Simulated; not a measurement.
# Ta2N3: a trial structure relaxed, part 3 of 3

Aim: relax Ta2N3 from this start, Mg3P2 type (Pn-3m, No. 224), and see where it ends.

DFT PBE, scalar-relativistic, plane waves, PAW.

**4. Relaxing cell and atoms**

Input file input.yaml:

```yaml
crystal:
  lattice:
    - [4.9231221874, 0.0, 0.0]
    - [0.0, 4.9231221874, 0.0]
    - [0.0, 0.0, 4.9231221874]
  atoms:
    - { symbol: Ta, position: [0.25, 0.25, 0.25] }
    - { symbol: Ta, position: [0.25, 0.75, 0.75] }
    - { symbol: Ta, position: [0.75, 0.75, 0.25] }
    - { symbol: Ta, position: [0.75, 0.25, 0.75] }
    - { symbol: "N", position: [0.0, 0.5, 0.5] }
    - { symbol: "N", position: [0.0, 0.5, 0.0] }
    - { symbol: "N", position: [0.5, 0.0, 0.5] }
    - { symbol: "N", position: [0.0, 0.0, 0.5] }
    - { symbol: "N", position: [0.5, 0.0, 0.0] }
    - { symbol: "N", position: [0.5, 0.5, 0.0] }
basis:
  ecutwfc: 420
kpoints:
  mp_grid: { grid: [8, 8, 8] }
hamiltonian:
  xc: pbe
scf:
  occupations: { method: gaussian, width: 0.1 }
output:
  forces: true
  stress: true
  eigenvalues: true
relax:
  adjacent_minimum: "off"
  f_tol: 0.01
  max_steps: 80
  cell: { stress_tol: 0.05 }
```

The run is started by

```sh
dft run input.yaml --threads 1 --pin off --max-ram 2560MiB --backend cpu --events-out ev --progress --plain --runs-dir out
```

Standard output:

```text
Warning: RAYON_NUM_THREADS=1 ignored (pool sized by the plan → 1); use --threads N
Engine: dft, aarch64-unknown-linux-gnu
Pseudopotentials: kind: paw
Pseudopotential: Ta, paw, valence charge 13, recommended cutoff 420 eV (normal), Ta.paw
Pseudopotential: N, paw, valence charge 5, recommended cutoff 420 eV (normal), N.paw
Functional definition: PBE
  parameter kappa = 0.804
  parameter beta = 0.06672455060314922
  exchange = pbe_x(kappa = kappa, mu = beta*pi^2/3)
  correlation = pbe_c(beta = beta)
Crystal: 10 atoms, lattice volume = 119.322 Å³
Basis set: ecut = 420 eV, 2325 PW (Γ), exchange–correlation on 72×72×72 points (8 copies of the dense FFT grid, shifted against one another)
Bands: 51, of which v1, the nominal top of the filled ones, is band 41 counted from 1 (40 counted from 0)
Symmetry: 48 space group operations
Space group: Pn-3m (ITA 224), of the structure as read, at distance tolerance 4.9e-5 Å
k-points: 35 of 512
Non-local potential: Ta, projectors of the file, l = 0: 3, l = 1: 2, l = 2: 2, l = 3: 1
Non-local potential: N, projectors of the file, l = 0: 2, l = 1: 2, l = 2: 1
PAW form: soft (Blöchl's): semilocal exchange-correlation on the pseudo side does not see the compensation charge
PAW one-centre angular grid: Ta, 590 points (default); XC on 64 Gauss nodes
PAW one-centre angular grid: N, 110 points (default); XC on 64 Gauss nodes
Initial density: superposition of atomic densities (neutral atoms: chi_scale 0, normalization atom), corrected by the library's trained network
Initial wavefunctions: pseudopotential atomic-orbital guess
Functional: x = pbe(κ = 0.804, μ = 0.2195149727645171), c = pbe(β = 0.06672455060314922)
SCF iter   1: F=—  HF=-42037.171973 eV  |F-HF|=—  |Δ(HF+E_count)|=         —  Δρ=1.25e-2  dr2=2.60e-1  ethr=1.77e-3  ⟨swp⟩=6.1  Hψ=7030  notcnv=0
preconditioner: auto → Kerker (q_TF=auto, 2.563 Å⁻¹)  [metal: Δε(μ)=0.011 eV  Ē_g=8.307 eV  σ=0.100 eV  W_gap=0.06  n_scr=32 (ndim 8)  ℏωp=24.0 eV  f_vac=0.000  D(μ)=2.26/eV (n_scr^D=18)]
SCF iter   2: F=—  HF=-42037.126412 eV  |F-HF|=—  |Δ(HF+E_count)|=   4.56e-2  Δρ=6.28e-3  dr2=4.45e-2  ethr=3.17e-4  ⟨swp⟩=2.3  Hψ=2574  notcnv=0  defer=4
SCF iter   3: F=—  HF=-42037.117411 eV  |F-HF|=—  |Δ(HF+E_count)|=   9.00e-3  Δρ=3.08e-3  dr2=1.95e-2  ethr=5.43e-5  ⟨swp⟩=2.4  Hψ=2406  notcnv=0  defer=4
SCF iter   4: F=—  HF=-42037.111916 eV  |F-HF|=—  |Δ(HF+E_count)|=   5.49e-3  Δρ=7.00e-4  dr2=4.93e-4  ethr=2.38e-5  ⟨swp⟩=2.1  Hψ=2370  notcnv=0  defer=4
SCF iter   5: F=—  HF=-42037.111915 eV  |F-HF|=—  |Δ(HF+E_count)|=   1.62e-6  Δρ=1.86e-4  dr2=4.14e-5  ethr=6.01e-7  ⟨swp⟩=2.0  Hψ=2794  notcnv=0  defer=4
SCF iter   6: F=—  HF=-42037.112145 eV  |F-HF|=—  |Δ(HF+E_count)|=   2.30e-4  Δρ=3.53e-5  dr2=1.28e-6  ethr=5.05e-8  ⟨swp⟩=2.0  Hψ=2544  notcnv=0  defer=32
SCF iter   7: F=-42037.112145 eV  HF=-42037.112145 eV  |F-HF|=1.55e-8  |Δ(HF+E_count)|=   3.00e-7  Δρ=4.65e-6  dr2=2.29e-8  ethr=1.22e-10  ⟨swp⟩=8.1  Hψ=8572  notcnv=0
SCF 1 converged in 7 iterations: F = -42037.112145 eV  dr2 = 2.29e-8
relax step   1: F+E_penalty+E_count = -42037.11214502 eV  Δ(F+E_penalty+E_count) = +0.000e0 eV  max|allowed force component| = 5.652e-17 eV/Å  Δτ_max = 0.0000 Å  P = -0.193 GPa  Ω = 119.322 Å³  (7 SCF iters, dr2 threshold 1.00e-7 eV, accepted)
Crystal: 10 atoms, lattice volume = 119.215 Å³
Initial density: handed on by an earlier stage of this run
Initial wavefunctions: those handed on with the density
iter 1 solved again at ethr=9.48e-8 eV; its pass at ethr=3.10e-3 eV (dr2=7.77e-5 eV) is discarded
SCF iter   1: F=—  HF=-42037.112313 eV  |F-HF|=—  |Δ(HF+E_count)|=         —  Δρ=2.31e-4  dr2=7.25e-5  ethr=9.48e-8  ⟨swp⟩=2.8  Hψ=8044  notcnv=0
preconditioner: auto → Kerker (q_TF=auto, 2.563 Å⁻¹)  [metal: Δε(μ)=0.037 eV  Ē_g=8.229 eV  σ=0.100 eV  W_gap=0.20  n_scr=32 (ndim 8)  ℏωp=24.0 eV  f_vac=0.000  D(μ)=2.33/eV (n_scr^D=18)]
SCF iter   2: F=—  HF=-42037.112531 eV  |F-HF|=—  |Δ(HF+E_count)|=   2.18e-4  Δρ=6.18e-5  dr2=5.18e-6  ethr=8.85e-8  ⟨swp⟩=2.0  Hψ=2651  notcnv=0
SCF iter   3: F=—  HF=-42037.112530 eV  |F-HF|=—  |Δ(HF+E_count)|=   6.86e-7  Δρ=3.25e-5  dr2=1.75e-6  ethr=6.32e-9  ⟨swp⟩=2.0  Hψ=2326  notcnv=0
SCF iter   4: F=—  HF=-42037.112530 eV  |F-HF|=—  |Δ(HF+E_count)|=   2.72e-7  Δρ=7.96e-6  dr2=1.18e-7  ethr=2.13e-9  ⟨swp⟩=2.5  Hψ=2868  notcnv=0
SCF iter   5: F=-42037.112530 eV  HF=-42037.112530 eV  |F-HF|=3.49e-9  |Δ(HF+E_count)|=   4.12e-8  Δρ=1.82e-6  dr2=5.41e-9  ethr=1.13e-10  ⟨swp⟩=4.0  Hψ=5560  notcnv=0
SCF 2 converged in 5 iterations: F = -42037.112530 eV  dr2 = 5.41e-9
relax step   2: F+E_penalty+E_count = -42037.11252974 eV  Δ(F+E_penalty+E_count) = -3.847e-4 eV  max|allowed force component| = 7.458e-17 eV/Å  Δτ_max = 0.0000 Å  P = +0.050 GPa  Ω = 119.215 Å³  energy of the carried Pulay correction = +3.367e-4 eV  (5 SCF iters, dr2 threshold 9.28e-8 eV, accepted)
Initial wavefunctions: pseudopotential atomic-orbital guess (no wavefunctions were taken with the density)
iter 1 solved again at ethr=2.32e-7 eV; its pass at ethr=3.10e-3 eV (dr2=1.91e-4 eV) is discarded
SCF iter   1: F=—  HF=-42037.111618 eV  |F-HF|=—  |Δ(HF+E_count)|=         —  Δρ=1.05e-5  dr2=3.22e-8  ethr=2.32e-7  ⟨swp⟩=3.0  Hψ=11393  notcnv=0
eigensolver tolerance schedule: the retry pair's looser diagonalisation over-reported the residual by 5919.86 of it (diagonalisation noise at 0.80 of the residual, at the tolerance the schedule requests for it); recorded, not acted on — ethr = c·dr2/N_el stays at c = 1.0e-1
preconditioner: auto → Kerker (q_TF=auto, 2.563 Å⁻¹)  [metal: Δε(μ)=0.035 eV  Ē_g=8.228 eV  σ=0.100 eV  W_gap=0.19  n_scr=32 (ndim 8)  ℏωp=24.0 eV  f_vac=0.000  D(μ)=2.34/eV (n_scr^D=18)]
SCF iter   2: F=—  HF=-42037.111849 eV  |F-HF|=—  |Δ(HF+E_count)|=   2.31e-4  Δρ=6.05e-6  dr2=1.06e-8  ethr=3.93e-11  ⟨swp⟩=3.0  Hψ=3957  notcnv=0
SCF iter   3: F=—  HF=-42037.111849 eV  |F-HF|=—  |Δ(HF+E_count)|=   1.30e-8  Δρ=2.84e-6  dr2=2.59e-9  ethr=1.30e-11  ⟨swp⟩=2.3  Hψ=2377  notcnv=0
SCF iter   4: F=—  HF=-42037.111849 eV  |F-HF|=—  |Δ(HF+E_count)|=   4.40e-9  Δρ=4.75e-7  dr2=3.08e-10  ethr=3.16e-12  ⟨swp⟩=2.0  Hψ=2651  notcnv=0
SCF iter   5: F=-42037.111849 eV  HF=-42037.111849 eV  |F-HF|=5.09e-11  |Δ(HF+E_count)|=  1.67e-10  Δρ=1.70e-7  dr2=2.67e-11  ethr=1.00e-12  ⟨swp⟩=4.7  Hψ=5977  notcnv=0
SCF 3 converged in 5 iterations: F = -42037.111849 eV  dr2 = 2.67e-11
relax step   3: F+E_penalty+E_count = -42037.11184939 eV  Δ(F+E_penalty+E_count) = +6.803e-4 eV  max|allowed force component| = 8.627e-17 eV/Å  Δτ_max = 0.0000 Å  P = +0.044 GPa  Ω = 119.215 Å³  stress off target by 4.41e-2 GPa  SCF on the basis re-selected at this cell (its energy is not comparable with the rows above)  (5 SCF iters)
basis re-selected at this cell: Δ(F+E_penalty+E_count) = +6.803e-4 eV, ΔP = -0.005 GPa vs the last step (what re-selecting the basis moved, of the pressure what is left beyond the Pulay correction that the steps carried, after the strain that the cell walked since its last selection, with what the two solves' SCF thresholds leave and, on support functions, any second-order correction that the steps lacked; it is no measure of the basis error at this ecutwfc). This SCF's stress stands 4.41e-2 GPa from its target on what of the cell is left free (relax.cell.stress_tol is 5.00e-2 GPa) and its largest allowed force component is 8.63e-17 eV/Å (relax.f_tol is 1.00e-2 eV/Å): within both
SCF converged after 5 iterations
Free energy (F): -42037.111849 eV
Harris-Foulkes:  -42037.111849 eV  (|F-HF|=5.09e-11)
Internal energy: -42037.100169 eV  (E = F + TS)
E sigma→0 (E₀):  -42037.106009 eV
Entropy (-TS):   -0.011680 eV (-1.168 meV/atom)
Fermi energy:    15.287951 eV
--- Per-component energies (eV) ---
  E_band       = -487.845160
  E_kinetic    = 2240.902726
  E_local      = -3741.708366  (includes V_loc(G=0)·N_el)
  E_nonlocal   = 330.018561
  E_hartree    = 1259.439828
  E_xc         = -1232.482867
  E_vxc        = -1272.011080  (∫ρ·V_xc dr)
  E_paw        = -34347.870349  (= ΣΔE_a)
  E_vpaw       = -563.927953  (= ΣTr[D̂ρ^β])
  E_aug_tail   = 0.001346  (compensation charges beyond the density's cutoff)
  E_ewald      = -6545.401049
  E_smearing   = -0.011680  (= −TS)
  E_closure    = -0.000000  (closes the sum)
  Σ components = -42037.111849   (vs F -42037.111849, Δ=0.00e0)
--- Forces (eV/Å), atoms counted from 1 ---
  atom   1  Ta    -0.00000000    -0.00000000     0.00000000
  atom   2  Ta    -0.00000000     0.00000000    -0.00000000
  atom   3  Ta     0.00000000    -0.00000000    -0.00000000
  atom   4  Ta     0.00000000    -0.00000000    -0.00000000
  atom   5  N      0.00000000    -0.00000000     0.00000000
  atom   6  N     -0.00000000     0.00000000     0.00000000
  atom   7  N      0.00000000    -0.00000000    -0.00000000
  atom   8  N      0.00000000     0.00000000    -0.00000000
  atom   9  N     -0.00000000     0.00000000    -0.00000000
  atom  10  N     -0.00000000    -0.00000000     0.00000000
  max |Σ_I F_I| component: 3.12e-17 eV/Å
--- Stress (GPa, compression-positive) ---
        0.044135      -0.000000      -0.000000
       -0.000000       0.044135      -0.000000
       -0.000000      -0.000000       0.044135
  P = ⅓ Tr σ = 0.0441 GPa (0.441 kbar)
--- Band table (eV; the first three rows and the last of 35) ---
  k-point 0: bands = ["-53.8901", "-53.8740", "-53.8740", "-53.8740", "-20.5617", "-20.5617", "-20.5580", "-20.4039", "-20.4039", "-20.4039", "-20.3367", "-20.3367", "-20.3367", "-20.2414", "-20.2414", "-20.2414", "-1.8374", "0.6721", "0.6721", "1.1234", "1.1234", "2.8070", "7.0894", "7.0894", "7.0894", "9.1789", "9.1789", "9.1789", "10.8230", "10.8230", "10.8230", "11.3481", "12.4508", "12.4508", "12.4508", "12.8920", "12.8920", "12.8920", "15.5972", "15.5972", "15.5972", "15.7476", "15.7476", "15.7476", "15.9385", "15.9385", "17.0562", "17.4667", "17.4667", "17.4667", "18.1343"]
  k-point 1: bands = ["-53.8895", "-53.8746", "-53.8740", "-53.8740", "-20.5533", "-20.5529", "-20.5496", "-20.4099", "-20.4027", "-20.4027", "-20.3454", "-20.3345", "-20.3345", "-20.2543", "-20.2451", "-20.2451", "-1.7484", "0.6889", "0.7265", "0.9761", "1.1058", "2.6484", "7.1910", "7.1910", "7.3828", "9.2244", "9.2244", "9.2923", "10.5749", "10.5749", "10.8985", "11.2289", "12.1149", "12.1149", "12.5592", "12.8118", "13.2070", "13.2070", "14.7522", "15.5462", "15.5462", "15.7247", "15.9807", "15.9807", "15.9872", "16.4620", "16.5264", "17.3958", "17.5038", "17.5038", "18.1530"]
  k-point 2: bands = ["-53.8878", "-53.8764", "-53.8740", "-53.8740", "-20.5361", "-20.5294", "-20.5168", "-20.4269", "-20.4001", "-20.4001", "-20.3703", "-20.3277", "-20.3277", "-20.2906", "-20.2552", "-20.2552", "-1.4882", "0.5756", "0.7369", "0.8864", "1.0558", "2.2849", "7.4884", "7.4884", "8.1261", "9.3470", "9.3470", "9.6144", "10.0046", "10.0046", "10.9374", "11.1147", "11.5780", "11.5780", "12.5837", "12.6860", "13.6601", "13.6601", "13.7237", "15.3209", "15.4950", "15.4950", "16.1290", "16.2646", "16.4186", "16.4186", "16.7678", "17.2012", "17.6108", "17.6108", "18.1864"]
  k-point 34: bands = ["-53.8783", "-53.8783", "-53.8783", "-53.8772", "-20.5659", "-20.5659", "-20.5659", "-20.5561", "-20.3510", "-20.3510", "-20.3510", "-20.2670", "-20.2670", "-20.2670", "-20.2663", "-20.2663", "-0.3346", "-0.3346", "-0.3346", "1.4721", "1.4721", "1.4721", "8.5803", "9.2027", "9.2027", "9.2027", "9.2223", "9.2223", "10.0818", "10.5514", "10.5514", "10.5514", "12.4929", "12.4929", "12.4929", "13.1661", "13.1661", "13.1661", "13.1665", "13.1665", "14.4841", "15.8276", "15.8276", "15.8276", "16.6551", "16.6551", "16.6551", "16.7166", "16.7166", "17.6677", "17.6677"]
--- Relaxed structure (2 steps of the walk, 2 accepted, 1 SCFs on fresh bases) ---
  F+E_penalty+E_count = -42037.11184939 eV   max|allowed force component| = 8.627e-17 eV/Å   (the final SCF, on the basis selected at the relaxed cell)
  cell:  # Å, volume = 119.2151 Å³
    - [4.921646839846512, 1.8055593228630336e-35, 2.0061770254033708e-35]
    - [1.0030885127016854e-35, 4.921646839846512, 2.0061770254033706e-36]
    - [-4.012354050806741e-36, 2.0061770254033706e-36, 4.921646839846512]
  atoms:
    - { symbol: Ta, position: [0.25, 0.25, 0.25] }
    - { symbol: Ta, position: [0.25, 0.7499999999999999, 0.7499999999999999] }
    - { symbol: Ta, position: [0.7499999999999999, 0.7499999999999999, 0.25] }
    - { symbol: Ta, position: [0.7499999999999999, 0.25, 0.7499999999999999] }
    - { symbol: N, position: [-4.879824015071401e-36, 0.5, 0.5] }
    - { symbol: N, position: [3.8814466591695266e-36, 0.5, -1.2489904472813231e-35] }
    - { symbol: N, position: [0.5, -1.9356295675648565e-37, 0.5] }
    - { symbol: N, position: [-5.18544973626585e-36, 1.4364408896139197e-36, 0.5] }
    - { symbol: N, position: [0.5, 3.168319976382475e-36, 1.5220160915483655e-35] }
    - { symbol: N, position: [0.5, 0.5, 1.4262533655741039e-37] }
```

Run time: 44 s. Hardware: 1 thread of Arm Neoverse V2, shared host; peak memory 0.46 GiB.

The steps of the relaxation:

| step | energy from step 1 (eV/cell) | largest force component (eV/Å) | pressure (GPa) | volume (Å³) |
| --- | --- | --- | --- | --- |
| 1 | 0.0000 | 0.0000 | -0.19 | 119.32 |
| 2 | -0.0004 | 0.0000 | 0.05 | 119.22 |
| 3 | 0.0003 | 0.0000 | 0.04 | 119.22 |

Step 1 is the start. Step 3 repeats the geometry before it on a plane-wave basis chosen anew for that cell, so its energy need not be comparable with the rows above.

|  | before | after | change |
| --- | --- | --- | --- |
| a (Å) | 4.923 | 4.922 | 0.0 % |
| b (Å) | 4.923 | 4.922 | 0.0 % |
| c (Å) | 4.923 | 4.922 | 0.0 % |
| volume (Å³/atom) | 11.93 | 11.92 | -0.1 % |
| shortest distance (Å) | 2.132 | 2.131 | 0.0 % |
| space group (0.01 Å) | Pn-3m | Pn-3m | same |

Forces and stress were held to the start's 48 operations: a distortion of lower symmetry was not tested.

**5. Changed: ecutwfc 250 eV, chi_scale 0.1**

Edit input.yaml of step 4 so:

```diff
@@ -2,5 +2,5 @@
   lattice:
-    - [4.9231221874, 0.0, 0.0]
-    - [0.0, 4.9231221874, 0.0]
-    - [0.0, 0.0, 4.9231221874]
+    - [4.9216468398, 0.0, 0.0]
+    - [0.0, 4.9216468398, 0.0]
+    - [0.0, 0.0, 4.9216468398]
   atoms:
@@ -17,3 +17,3 @@
 basis:
-  ecutwfc: 420
+  ecutwfc: "250 eV"
 kpoints:
@@ -24,10 +24,6 @@
   occupations: { method: gaussian, width: 0.1 }
+  initial_density: { chi_scale: 0.1 }
 output:
   forces: true
+  eigenvalues: true
   stress: true
-  eigenvalues: true
-relax:
-  adjacent_minimum: "off"
-  f_tol: 0.01
-  max_steps: 80
-  cell: { stress_tol: 0.05 }
```

The run is started by

```sh
dft run input.yaml --threads 1 --pin off --max-ram 2560MiB --backend cpu --events-out ev --progress --plain --runs-dir out
```

Standard output (excerpt; [...] marks lines left out):

```text
Warning: basis.ecutwfc = 250 eV is below the records' recommended 420 eV, and the density's cutoff is lower with it unless basis.ecutrho_ratio is high enough to keep the records' density cutoff: compare with a run at a higher cutoff
Warning: RAYON_NUM_THREADS=1 ignored (pool sized by the plan → 1); use --threads N
[...]
[... 4 set-up lines as earlier in the session ...]
[...]
  atom   2  Ta     0.00000000    -0.00000000     0.00000000
  atom   3  Ta     0.00000000    -0.00000000     0.00000000
  atom   4  Ta     0.00000000    -0.00000000     0.00000000
  atom   5  N      0.00000000    -0.00000000     0.00000000
  atom   6  N      0.00000000    -0.00000000     0.00000000
  atom   7  N      0.00000000     0.00000000    -0.00000000
  atom   8  N      0.00000000     0.00000000    -0.00000000
[...]
--- Stress (GPa, compression-positive) ---
       -0.867094       0.000000      -0.000000
        0.000000      -0.867094       0.000000
        0.000000       0.000000      -0.867094
  P = ⅓ Tr σ = -0.8671 GPa (-8.671 kbar)
--- Band table (eV; the first three rows and the last of 35) ---
[...]
```

It took 7.1 s on 1 thread of Arm Neoverse V2, shared host; peak memory 0.33 GiB.

| run | ending | energy change | pressure (GPa) | gap (eV) | force (eV/Å) | cycles | time |
| --- | --- | --- | --- | --- | --- | --- | --- |
| step 4 | converged | 0 | 0.0 | 0.00 | 0.00 | - | 44 s |
| variant | converged | +642.8 meV/atom | -0.9 | 0.00 | 0.00 | 9 | 7.1 s |

Changing the cutoff and start moves the energy by +642.8 meV/atom, and the pressure goes from 0.0 to -0.9 GPa. The lower cutoff gives the higher energy: the smaller basis describes the state less well. The log warns that the cutoff is under what these potentials recommend, so the shift is basis error. The variant is not converged in its settings.

**6. Results**

What follows sums up all 3 parts. Changes of volume or cell count from the first structure of part 1.

Formation energies count from the elements, computed with the same settings in runs not shown here.

```
                          quantity                                                                      value
                              cell  a = 4.922 Å, b = 4.922 Å, c = 4.922 Å, α = 90.00°, β = 90.00°, γ = 90.00°
                       space group                                                            Pn-3m (No. 224)
                            volume                                                              11.92 Å³/atom
                   gap on the mesh                                                               none (metal)
formation energy from the elements                                                             -0.403 eV/atom
```

In words: The space group stayed Pn-3m, and from the first guess the volume went from 10.72 to 11.92 Å³/atom. With -0.40 eV/atom it lies under the elements, which doesn't yet make it stable against other compounds of them. Spin-orbit coupling is left out for Ta.
